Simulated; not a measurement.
# C2H5BOZn: the cost of one run

The runs use an electronic-structure code; RKS SPW92 (LDA)/def2-TZVP.

## (1) Where the work starts

SMILES `C[CH]1B[O][Zn]1`, 10 atoms, charge 0, spin multiplicity 1.

Atoms are counted from 1 here; the program's logs count them from 0.

Bond lengths: C1–C2 1.514 Å, C1–H6 1.109 Å, C1–H7 1.115 Å, C1–H8 1.110 Å, C2–B3 1.624 Å, C2–Zn5 2.048 Å, C2–H9 1.114 Å, B3–O4 1.329 Å, B3–Zn5 2.284 Å, B3–H10 1.237 Å, O4–Zn5 2.004 Å. Angles: C2–C1–H6 112.9°, C2–C1–H7 110.0°, C2–C1–H8 112.6°, H6–C1–H7 106.9°, H6–C1–H8 107.9°, H7–C1–H8 106.2°, C1–C2–B3 120.9°, C1–C2–Zn5 124.0°, C1–C2–H9 111.0°, B3–C2–Zn5 76.0°, B3–C2–H9 112.1°, Zn5–C2–H9 108.6°, C2–B3–O4 121.2°, C2–B3–Zn5 60.4°, C2–B3–H10 116.7°, O4–B3–Zn5 60.7°, O4–B3–H10 122.2°, Zn5–B3–H10 177.1° and more.

Coordinates:

```mol
C2H5BOZn
  3D, bonds by distance, orders not assigned

 10 11  0  0  0  0  0  0  0  0999 V2000
   -0.8876   -0.8537    0.5130 C   0  0
   -0.1278    0.4312    0.2584 C   0  0
    1.2530    0.4269   -0.5965 B   0  0
    1.3866    1.1684   -1.6917 O   0  0
   -0.5085    1.6962   -1.3070 Zn  0  0
   -1.0347   -1.4573   -0.4055 H   0  0
   -0.3264   -1.4921    1.2342 H   0  0
   -1.8842   -0.6766    0.9677 H   0  0
   -0.0421    1.0351    1.1903 H   0  0
    2.1718   -0.2781   -0.1628 H   0  0
  1  2  8  0
  1  6  8  0
  1  7  8  0
  1  8  8  0
  2  3  8  0
  2  5  8  0
  2  9  8  0
  3  4  8  0
  3  5  8  0
  3 10  8  0
  4  5  8  0
M  END
```

This geometry comes from a loose relaxation at PBE in a small basis, which is not shown.

## (3) The grid

The axes are (1) bond length C1–C2: 15 values from 1.225 to 2.240 Å; (2) angle C2–C1–H6: 15 values from 87.9 to 137.9 °.

Nothing else is relaxed (all other coordinates rigid). Energies count from the relaxed molecule at the same level. Points are written as (first, second).

(The set-up runs are not shown.)

## (4) The run at (1.878 Å, 116.5°)

Input file input.yaml:

```yaml
crystal:
  periodic: [false, false, false]
  atoms:
    - { symbol: C, position_ang: [-0.876375, -0.845351, 0.507897] }
    - { symbol: C, position_ang: [0.057419, 0.771157, 0.303409] }
    - { symbol: B, position_ang: [1.441734, 0.832672, -0.494397] }
    - { symbol: O, position_ang: [1.593452, 1.647901, -1.525166] }
    - { symbol: Zn, position_ang: [-0.277427, 2.095115, -1.174549] }
    - { symbol: H, position_ang: [-1.014018, -1.451779, -0.401164] }
    - { symbol: H, position_ang: [-0.327112, -1.472501, 1.237228] }
    - { symbol: H, position_ang: [-1.87015, -0.662388, 0.947678] }
    - { symbol: H, position_ang: [0.104203, 1.334603, 1.254554] }
    - { symbol: H, position_ang: [2.348944, 0.113826, -0.099214] }
basis:
  gaussian: { orbitals: def2-TZVP }
hamiltonian:
  xc: lda
output:
  forces: true
```

On the command line:

```sh
$ dft run input.yaml --threads 1 --pin off --max-ram 2560MiB --backend cpu --events-out ev --progress --plain --runs-dir out
```

Q: Estimate wall time and peak memory on 1 thread of AMD EPYC 7R43 (Zen 3), shared host.

About 5.5 s, with a peak of 0.26 GiB.
